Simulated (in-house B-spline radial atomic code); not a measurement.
# At⁺: a fraction of an electron moved 5p → 6p, part 2 of 2

Aim: the energy of At⁺ as a fraction of an electron is moved 5p → 6p, to see how far it bends away from a straight line.

Calculated with an in-house B-spline radial atomic code; scalar-relativistic (X2C) M06-2X, spin-polarised. Aim: the energy of At⁺ as a fraction of an electron is moved 5p → 6p, to see how far it bends away from a straight line. The steps go on from the part before.

### 8 0.75 electron moved 5p → 6p

Input settings:

```ini
Z = 85
electrons = 84.0
configuration = [Kr] 4d10 4f14 5s2 5p5.25 5d10 6s2 6p4.75
hamiltonian = x2c
method = m062x
spin_polarised = True
nucleus = fermi
rms_radius = 5.539118752509976
mass_number = 210
atomic_mass = 209.987147423
speed_of_light = 137.035999084
```

Results of the run:

```text
{
  "status": "converged",
  "scf [iteration, energy, orbital gradient]": [
    [1, -22872.3420515, 0.287],
    [2, -22872.3695702, 0.00594],
    [3, -22872.3700312, 0.00202],
    [4, -22872.370059, 0.00133],
    [5, -22872.3700754, 0.000448],
    [6, -22872.3700771, 0.000157],
    [7, -22872.3700773, 4.49e-05],
    [8, -22872.3700773, 6.3e-05],
    [9, -22872.3700773, 9.93e-06],
    [10, -22872.3700773, 9.53e-06],
    [11, -22872.3700773, 4.77e-06],
    [12, -22872.3700773, 5.64e-06],
    [13, -22872.3700773, 6.12e-06],
    [14, -22872.3700773, 4.94e-06],
    [15, -22872.3700773, 5.12e-06],
    [16, -22872.3700773, 2.99e-06],
    [17, -22872.3700773, 3.17e-06],
    [18, -22872.3700773, 5.14e-07]
  ],
  "energy [hartree]": {"total": -22872.3700773, "kinetic": 27000.7407258, "nuclear": -58171.2886104, "coulomb": 8720.78077121, "exact_exchange": -223.233918625, "xc": -199.369045255},
  "orbitals [hartree, bohr; first row names the columns]": [
    ["name", "occ", "eps", "<r>"],
    ["1s up", 1.0, -3524.6162, 0.014398],
    ["1s down", 1.0, -3524.6044, 0.014398],
    ["2s up", 1.0, -641.84276, 0.063397],
    ["2s down", 1.0, -641.83572, 0.063397],
    ["2p up", 3.0, -549.68725, 0.058099],
    ["2p down", 3.0, -549.67696, 0.0581],
    ["3s up", 1.0, -158.27646, 0.16546],
    ["3s down", 1.0, -158.26624, 0.16546],
    ["3p up", 3.0, -131.88953, 0.16753],
    ["3p down", 3.0, -131.87709, 0.16754],
    ["3d up", 5.0, -104.57233, 0.15279],
    ["3d down", 5.0, -104.56626, 0.15279],
    ["4s up", 1.0, -38.351716, 0.36378],
    ["4s down", 1.0, -38.331768, 0.36376],
    ["4p up", 3.0, -29.608017, 0.38754],
    ["4p down", 3.0, -29.583406, 0.38756],
    ["4d up", 5.0, -19.40553, 0.40644],
    ["4d down", 5.0, -19.387805, 0.40625],
    ["4f up", 7.0, -8.3362877, 0.41706],
    ["4f down", 7.0, -8.3208196, 0.41674],
    ["5s up", 1.0, -7.9216605, 0.78611],
    ["5s down", 1.0, -7.8428763, 0.7865],
    ["5p up", 3.0, -5.2648049, 0.88782],
    ["5p down", 2.25, -5.1136362, 0.8898],
    ["5d up", 5.0, -2.1644945, 1.1064],
    ["5d down", 5.0, -2.1202735, 1.1036],
    ["6s up", 1.0, -1.2985933, 1.877],
    ["6s down", 1.0, -1.2101516, 1.8812],
    ["6p up", 3.0, -0.69271291, 2.3431],
    ["6p down", 1.75, -0.57023149, 2.4236]
  ],
  "sum_r [bohr^k]": {"-1": 714.9869, "1": 48.63825, "2": 64.9396},
  "energy_minus_base [hartree]": 3.4243234
}
```

Wall time 0.57 s (1 thread, shared host).

### 9 0.875 electron moved 5p → 6p

Settings: those of step 8 with these lines changed.

```diff
@@ -2,3 +2,3 @@
 electrons = 84.0
-configuration = [Kr] 4d10 4f14 5s2 5p5.25 5d10 6s2 6p4.75
+configuration = [Kr] 4d10 4f14 5s2 5p5.125 5d10 6s2 6p4.875
 hamiltonian = x2c
```

Results of the run:

```text
{
  "status": "converged",
  "scf [iteration, energy, orbital gradient]": [
    [1, -22871.7748536, 0.287],
    [2, -22871.8020603, 0.00592],
    [3, -22871.8025046, 0.00189],
    [4, -22871.8025304, 0.00123],
    [5, -22871.8025454, 0.000386],
    [6, -22871.8025469, 0.000131],
    [7, -22871.8025471, 4.31e-05],
    [8, -22871.8025471, 6.22e-05],
    [9, -22871.8025471, 9.08e-06],
    [10, -22871.8025471, 9.79e-06],
    [11, -22871.8025471, 4.94e-06],
    [12, -22871.8025471, 5.75e-06],
    [13, -22871.8025471, 6.12e-06],
    [14, -22871.8025471, 4.59e-06],
    [15, -22871.8025471, 3.79e-06],
    [16, -22871.8025471, 9.86e-07],
    [17, -22871.8025471, 1.11e-06],
    [18, -22871.8025471, 2.83e-07]
  ],
  "energy [hartree]": {"total": -22871.8025471, "kinetic": 27000.0876742, "nuclear": -58166.8592298, "coulomb": 8717.47149772, "exact_exchange": -223.162121443, "xc": -199.340367709},
  "orbitals [hartree, bohr; first row names the columns]": [
    ["name", "occ", "eps", "<r>"],
    ["1s up", 1.0, -3524.6684, 0.014398],
    ["1s down", 1.0, -3524.6552, 0.014398],
    ["2s up", 1.0, -641.89078, 0.063397],
    ["2s down", 1.0, -641.88277, 0.063397],
    ["2p up", 3.0, -549.73574, 0.058099],
    ["2p down", 3.0, -549.7241, 0.0581],
    ["3s up", 1.0, -158.32281, 0.16546],
    ["3s down", 1.0, -158.31126, 0.16546],
    ["3p up", 3.0, -131.93591, 0.16753],
    ["3p down", 3.0, -131.9219, 0.16754],
    ["3d up", 5.0, -104.61861, 0.15279],
    ["3d down", 5.0, -104.61172, 0.15279],
    ["4s up", 1.0, -38.397309, 0.36378],
    ["4s down", 1.0, -38.374667, 0.36375],
    ["4p up", 3.0, -29.653508, 0.38753],
    ["4p down", 3.0, -29.625583, 0.38755],
    ["4d up", 5.0, -19.45082, 0.40642],
    ["4d down", 5.0, -19.430526, 0.4062],
    ["4f up", 7.0, -8.3811127, 0.417],
    ["4f down", 7.0, -8.3633208, 0.41662],
    ["5s up", 1.0, -7.9607228, 0.78561],
    ["5s down", 1.0, -7.8702585, 0.78613],
    ["5p up", 3.0, -5.300631, 0.88682],
    ["5p down", 2.125, -5.1261922, 0.88929],
    ["5d up", 5.0, -2.1930085, 1.103],
    ["5d down", 5.0, -2.1445494, 1.1016],
    ["6s up", 1.0, -1.3089917, 1.8698],
    ["6s down", 1.0, -1.2291311, 1.8777],
    ["6p up", 3.0, -0.69794287, 2.3322],
    ["6p down", 1.875, -0.58896556, 2.402]
  ],
  "sum_r [bohr^k]": {"-1": 714.935, "1": 48.7124, "2": 65.12272},
  "energy_minus_base [hartree]": 3.9918536
}
```

It took 0.56 s on 1 thread, shared host.

### 10 1 electron moved 5p → 6p

Settings: those of step 9 with these lines changed.

```diff
@@ -2,3 +2,3 @@
 electrons = 84.0
-configuration = [Kr] 4d10 4f14 5s2 5p5.125 5d10 6s2 6p4.875
+configuration = [Kr] 4d10 4f14 5s2 5p5 5d10 6s2 6p5
 hamiltonian = x2c
```

Results of the run:

```text
{
  "status": "converged",
  "scf [iteration, energy, orbital gradient]": [
    [1, -22871.2083194, 0.287],
    [2, -22871.2352662, 0.0059],
    [3, -22871.2356958, 0.00171],
    [4, -22871.2357196, 0.00103],
    [5, -22871.2357332, 0.000309],
    [6, -22871.2357345, 0.000103],
    [7, -22871.2357346, 4.19e-05],
    [8, -22871.2357346, 6.04e-05],
    [9, -22871.2357346, 7.84e-06],
    [10, -22871.2357346, 9.58e-06],
    [11, -22871.2357346, 5.11e-06],
    [12, -22871.2357346, 5.8e-06],
    [13, -22871.2357346, 5.97e-06],
    [14, -22871.2357346, 4.03e-06],
    [15, -22871.2357346, 2.38e-06],
    [16, -22871.2357346, 1.73e-06],
    [17, -22871.2357346, 4.94e-07]
  ],
  "energy [hartree]": {"total": -22871.2357346, "kinetic": 26999.4357527, "nuclear": -58162.4369602, "coulomb": 8714.17205943, "exact_exchange": -223.094787993, "xc": -199.311798516},
  "orbitals [hartree, bohr; first row names the columns]": [
    ["name", "occ", "eps", "<r>"],
    ["1s up", 1.0, -3524.7205, 0.014398],
    ["1s down", 1.0, -3524.7058, 0.014398],
    ["2s up", 1.0, -641.93872, 0.063397],
    ["2s down", 1.0, -641.92976, 0.063397],
    ["2p up", 3.0, -549.78415, 0.058099],
    ["2p down", 3.0, -549.77117, 0.0581],
    ["3s up", 1.0, -158.36907, 0.16546],
    ["3s down", 1.0, -158.3562, 0.16546],
    ["3p up", 3.0, -131.9822, 0.16753],
    ["3p down", 3.0, -131.96662, 0.16754],
    ["3d up", 5.0, -104.6648, 0.15279],
    ["3d down", 5.0, -104.6571, 0.15279],
    ["4s up", 1.0, -38.442809, 0.36378],
    ["4s down", 1.0, -38.417485, 0.36374],
    ["4p up", 3.0, -29.698906, 0.38752],
    ["4p down", 3.0, -29.667671, 0.38754],
    ["4d up", 5.0, -19.496018, 0.4064],
    ["4d down", 5.0, -19.47315, 0.40615],
    ["4f up", 7.0, -8.4258444, 0.41694],
    ["4f down", 7.0, -8.405722, 0.4165],
    ["5s up", 1.0, -7.9996695, 0.78512],
    ["5s down", 1.0, -7.8975636, 0.78576],
    ["5p up", 3.0, -5.3363456, 0.88583],
    ["5p down", 2.0, -5.1387421, 0.88878],
    ["5d up", 5.0, -2.2214696, 1.0997],
    ["5d down", 5.0, -2.1689307, 1.0996],
    ["6s up", 1.0, -1.3193928, 1.8627],
    ["6s down", 1.0, -1.2470489, 1.8739],
    ["6p up", 3.0, -0.70322821, 2.3215],
    ["6p down", 2.0, -0.60683201, 2.3827]
  ],
  "sum_r [bohr^k]": {"-1": 714.8832, "1": 48.78651, "2": 65.30858},
  "energy_minus_base [hartree]": 4.55866605
}
```

It took 0.55 s on 1 thread, shared host.

### 11 Results

The summary covers parts 1 to 2.

| fraction | energy change (eV) | less the straight line (eV) | level 5p down (eV) | level 6p down (eV) | sum of <r²> (bohr²) |
| --- | --- | --- | --- | --- | --- |
| 0 | 0.0000 | 0.0000 | -137.08 | -12.305 | 63.747 |
| 0.125 | 15.5895 | 0.0835 | -137.43 | -12.787 | 63.991 |
| 0.25 | 31.1597 | 0.1478 | -137.78 | -13.314 | 64.205 |
| 0.375 | 46.7053 | 0.1874 | -138.13 | -13.868 | 64.398 |
| 0.5 | 62.2237 | 0.1998 | -138.47 | -14.431 | 64.580 |
| 0.625 | 77.7148 | 0.1850 | -138.81 | -14.984 | 64.759 |
| 0.75 | 93.1806 | 0.1449 | -139.15 | -15.517 | 64.940 |
| 0.875 | 108.6239 | 0.0822 | -139.49 | -16.027 | 65.123 |
| 1 | 124.0476 | 0.0000 | -139.83 | -16.513 | 65.309 |

What this shows: From fraction 0 to 1 the energy changes by 124.048 eV. It bulges over the straight line by up to 0.20 eV (at 0.5). Slater's transition state, the slope from the orbital energies at fraction 0.5 (Janak's theorem), gives 124.036 eV for the whole step. Here exact exchange is taken at spherical fractional occupations, which leaves self-interaction in open p, d and f shells; that spoils the energies somewhat, at whole numbers too.
